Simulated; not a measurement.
**F2Ni: relaxing the atoms and harmonic vibrations**

Aim: for F2Ni, 2 runs in a chain (relaxing the atoms and harmonic vibrations).

Computed with an electronic-structure code (CCSD(T) on unrestricted Hartree-Fock, scalar-relativistic (X2C), Gaussian basis aug-cc-pVTZ-DK, unless a step's input says otherwise).

## (1) The system as given

Bond lengths: Ni1–F2 1.720 Å, Ni1–F3 1.720 Å. Angles: F2–Ni1–F3 180.0°.

Structure file:

```xyz
3

Ni    0.0000    0.0000    0.0000
F     0.0000    0.0000    1.7200
F     0.0000    0.0000   -1.7200
```

## (2) Relaxing the atoms: F2Ni

Input file input.yaml:

```yaml
relax:
  f_tol: 0.003
  max_steps: 200
crystal:
  periodic: [false, false, false]
  atoms:
    - { symbol: Ni, position_ang: [0.0, 0.0, 0.0] }
    - { symbol: F, position_ang: [0.0, 0.0, 1.72] }
    - { symbol: F, position_ang: [0.0, 0.0, -1.72] }
magnetization:
  spin_polarized: true
  initial_magnetization: 2
basis:
  gaussian: { orbitals: aug-cc-pVTZ-DK.json }
hamiltonian:
  xc: hf
  pseudopotentials: { relativity: scalar }
correlation:
  method: ccsd_t
  electrons: outside_noble_gas
```

The run is started by

```
$ dft run input.yaml --threads 8 --pin off --max-ram 24576MiB --backend cpu --events-out ev --progress --plain --runs-dir out
```

Standard output, cut to the lines that bear on the results:

```text
Warning: RAYON_NUM_THREADS=8 ignored (pool sized by the plan → 8); use --threads N
[...]
Functional definition: HF
[...]
1410 factors; integrals over basis functions are off by at most 4.0e-4 eV
[...]
mean field -46757.87393378 eV, -1718.3201734412 hartree, gradient 2.9e-6 eV, S^2 2.007175; 13 other end points of the search recorded, 0 dependent functions left out
determinant -46757.87393378 eV, -1718.3201734412 hartree, with singles and doubles -46781.57639058 eV, -1719.1912226624 hartree
determinant -46757.74345537 eV, -1718.3153784479 hartree, with singles and doubles -46781.27014728 eV, -1719.1799684286 hartree
determinant -46757.71115684 eV, -1718.3141914988 hartree, with singles and doubles -46781.62329853 eV, -1719.1929464978 hartree
determinant -46756.98317500 eV, -1718.2874386597 hartree, with singles and doubles -46780.83701273 eV, -1719.1640510275 hartree
determinant -46754.92267437 eV, -1718.2117166584 hartree, with singles and doubles -46778.87444916 eV, -1719.0919281467 hartree
determinant -46757.87393378 eV, -1718.3201734412 hartree, with singles and doubles -46781.51107124 eV, -1719.1888222210 hartree
determinant -46757.74345537 eV, -1718.3153784479 hartree, with singles and doubles -46781.17645167 eV, -1719.1765251785 hartree
determinant -46757.71115684 eV, -1718.3141914988 hartree, with singles and doubles -46781.56822681 eV, -1719.1909226495 hartree
11 core orbitals not correlated: weight in the atoms' cores, before any rotation towards them, 0.999 or more for the frozen orbitals, at most 0.000 for the correlated occupied ones
reference -46757.71115685 eV, -1718.3141914993 hartree; 13, 11 occupied and 161, 163 virtual orbitals, 1410 factors
too little memory for Intel AMX tiles; the run may be slower
second order -24.32961267 eV of doubles, -0.00000000 eV of singles
cycle   1  -23.85706536 eV  change    4.6e-6 eV  update   2.2e-5
[...]
perturbative correction -0.93408847 eV, -0.0343271180 hartree
[...]
relax step   1: F+E_penalty+E_count = -46782.50232048 eV  Δ(F+E_penalty+E_count) = +0.000e0 eV  max|allowed force component| = 3.676e-1 eV/Å  Δτ_max = 0.0000 Å  (670 SCF iters, accepted)
[...]
relax step   3: F+E_penalty+E_count = -46782.50759203 eV  Δ(F+E_penalty+E_count) = -1.623e-3 eV  max|allowed force component| = 5.952e-3 eV/Å  Δτ_max = 0.0080 Å  (969 SCF iters, accepted)
[...]
relax step   4: F+E_penalty+E_count = -46782.50759354 eV  Δ(F+E_penalty+E_count) = -1.511e-6 eV  max|allowed force component| = 2.040e-4 eV/Å  Δτ_max = 0.0002 Å  (1086 SCF iters, accepted)
Total energy: -46782.50759354 eV, -1719.2254437400 hartree
Relativity: scalar
Atom 0 at    -0.000000    -0.000000     0.000000 Å, force    -0.000000     0.000000    -0.000000 eV/Å
Atom 1 at     0.000000     0.000000     1.705839 Å, force     0.000000     0.000000    -0.000204 eV/Å
Atom 2 at     0.000000     0.000000    -1.705839 Å, force    -0.000000    -0.000000     0.000204 eV/Å
Dipole moment:    -0.000000    -0.000000    -0.000000 e Å
```

Wall time 20 min (8 threads of Intel Xeon 6975P-C (Granite Rapids), shared host); peak memory 10 GiB.

The steps of the relaxation:

```
step  E - E(step 1) (eV)  largest force component (eV/Å)
   1              0.0000                          0.3676
   2             -0.0036                          0.2064
   3             -0.0053                          0.0060
   4             -0.0053                          0.0002
```

Step 1 is the start.

Before: Bond lengths: Ni1–F2 1.720 Å, Ni1–F3 1.720 Å. Angles: F2–Ni1–F3 180.0°.

After: Bond lengths: Ni1–F2 1.706 Å, Ni1–F3 1.706 Å. Angles: F2–Ni1–F3 180.0°.

## (3) Harmonic vibrations

It takes the final geometry of step 2.

Input file input.yaml:

```yaml
crystal:
  periodic: [false, false, false]
  atoms:
    - { symbol: Ni, position_ang: [0.0, 0.0, 0.0] }
    - { symbol: F, position_ang: [0.0, 0.0, 1.70583868] }
    - { symbol: F, position_ang: [0.0, 0.0, -1.70583868] }
magnetization:
  spin_polarized: true
  initial_magnetization: 2
basis:
  gaussian: { orbitals: aug-cc-pVTZ-DK.json }
hamiltonian:
  xc: hf
  pseudopotentials: { relativity: scalar }
correlation:
  method: ccsd_t
  electrons: outside_noble_gas
phonons: {}
```

The run is started by

```
$ dft run input.yaml --threads 8 --pin off --max-ram 24576MiB --backend cpu --events-out ev --progress --plain --runs-dir out
```

Standard output, cut to the lines that bear on the results:

```text
Warning: RAYON_NUM_THREADS=8 ignored (pool sized by the plan → 8); use --threads N
[...]
[... 1 set-up line as earlier in the session ...]
[...]
1410 factors; integrals over basis functions are off by at most 3.9e-4 eV
[...]
mean field -46757.83997898 eV, -1718.3189256252 hartree, gradient 2.6e-6 eV, S^2 2.007295; 13 other end points of the search recorded, 0 dependent functions left out
determinant -46757.83997898 eV, -1718.3189256252 hartree, with singles and doubles -46781.56454235 eV, -1719.1907872481 hartree
determinant -46757.69483260 eV, -1718.3135915943 hartree, with singles and doubles -46781.23532494 eV, -1719.1786887312 hartree
determinant -46757.68636022 eV, -1718.3132802398 hartree, with singles and doubles -46781.62720287 eV, -1719.1930899796 hartree
determinant -46756.94444481 eV, -1718.2860153515 hartree, with singles and doubles -46780.82223528 eV, -1719.1635079665 hartree
[...]
reference -46757.68615577 eV, -1718.3132727265 hartree; 13, 11 occupied and 161, 163 virtual orbitals, 1410 factors
too little memory for Intel AMX tiles; the run may be slower
second order -24.35823454 eV of doubles, -0.00000000 eV of singles
[...]
cycle  17  -23.88527967 eV  change   -3.6e-6 eV  update   2.4e-6
[...]
perturbative correction -0.93597511 eV, -0.0343964508 hartree
[...]
1410 factors; integrals over basis functions are off by at most 3.9e-4 eV
[...]
mean field -46757.83976979 eV, -1718.3189179375 hartree, gradient 2.3e-6 eV, S^2 2.007295; 2 other end points of the search recorded, 0 dependent functions left out
11 core orbitals not correlated: weight in the atoms' cores, before any rotation towards them, 0.999 or more for the frozen orbitals, at most 0.000 for the correlated occupied ones
reference -46757.68615576 eV, -1718.3132727263 hartree; 13, 11 occupied and 161, 163 virtual orbitals, 1410 factors
too little memory for Intel AMX tiles; the run may be slower
```

## (4) More of the same log

The log, continued, cut to the lines that bear on the results:

```text
second order -24.35823454 eV of doubles, -0.00000000 eV of singles
cycle   1  -22.95402360 eV  change     1.4e0 eV  update   1.5e-1
[...]
perturbative correction -0.93597514 eV, -0.0343964519 hartree
[...]
1410 factors; integrals over basis functions are off by at most 3.9e-4 eV
[...]
mean field -46757.83997900 eV, -1718.3189256261 hartree, gradient 1.2e-6 eV, S^2 2.007295; 0 other end points of the search recorded, 0 dependent functions left out
[...]
11 core orbitals not correlated: weight in the atoms' cores, before any rotation towards them, 0.999 or more for the frozen orbitals, at most 0.000 for the correlated occupied ones
reference -46757.68636104 eV, -1718.3132802703 hartree; 13, 11 occupied and 161, 163 virtual orbitals, 1410 factors
too little memory for Intel AMX tiles; the run may be slower
second order -24.35820365 eV of doubles, -0.00000000 eV of singles
[...]
11 core orbitals not correlated: weight in the atoms' cores, before any rotation towards them, 0.999 or more for the frozen orbitals, at most 0.000 for the correlated occupied ones
reference -46757.68352447 eV, -1718.3131760281 hartree; 13, 11 occupied and 161, 163 virtual orbitals, 1410 factors
too little memory for Intel AMX tiles; the run may be slower
second order -24.36083631 eV of doubles, -0.00000000 eV of singles
[...]
cycle  17  -23.88782788 eV  change   -3.6e-6 eV  update   2.3e-6
[...]
perturbative correction -0.93614866 eV, -0.0344028286 hartree
[...]
Total energy: -46782.50759274 eV, -1719.2254437108 hartree
Relativity: scalar
Atom 0 at     0.000000     0.000000     0.000000 Å, force    -0.000000    -0.000000     0.000000 eV/Å
Atom 1 at     0.000000     0.000000     1.705839 Å, force     0.000000     0.000000    -0.000204 eV/Å
Atom 2 at     0.000000     0.000000    -1.705839 Å, force     0.000000     0.000000     0.000204 eV/Å
Dipole moment:    -0.000000    -0.000000     0.000000 e Å
Vibrations: 135.65 135.65 621.37 816.54 cm⁻¹, zero-point energy 0.105957 eV
```

Wall time 58 min (8 threads of Intel Xeon 6975P-C (Granite Rapids), shared host); peak memory 10 GiB.

Harmonic frequencies from the force constants, with rigid motions projected out (i: imaginary):

```
mode  cm⁻¹
   1   136
   2   136
   3   621
   4   819
```

## (5) Summary of results

| step | energy above the lowest (eV) | charge | 2S+1 typed | ⟨S²⟩ | dipole (D) | time |
| --- | --- | --- | --- | --- | --- | --- |
| 2 | 0.000 | 0 | 3 | 2.01 | 0.00 | 20 min |
| 3 | 0.000 | 0 | 3 | 2.01 | 0.00 | 58 min |

```
                     quantity            value
harmonic frequencies (step 3)  136 to 819 cm⁻¹
   zero-point energy (step 3)         0.106 eV
```

What this shows: In step 3 all modes are real: a minimum.
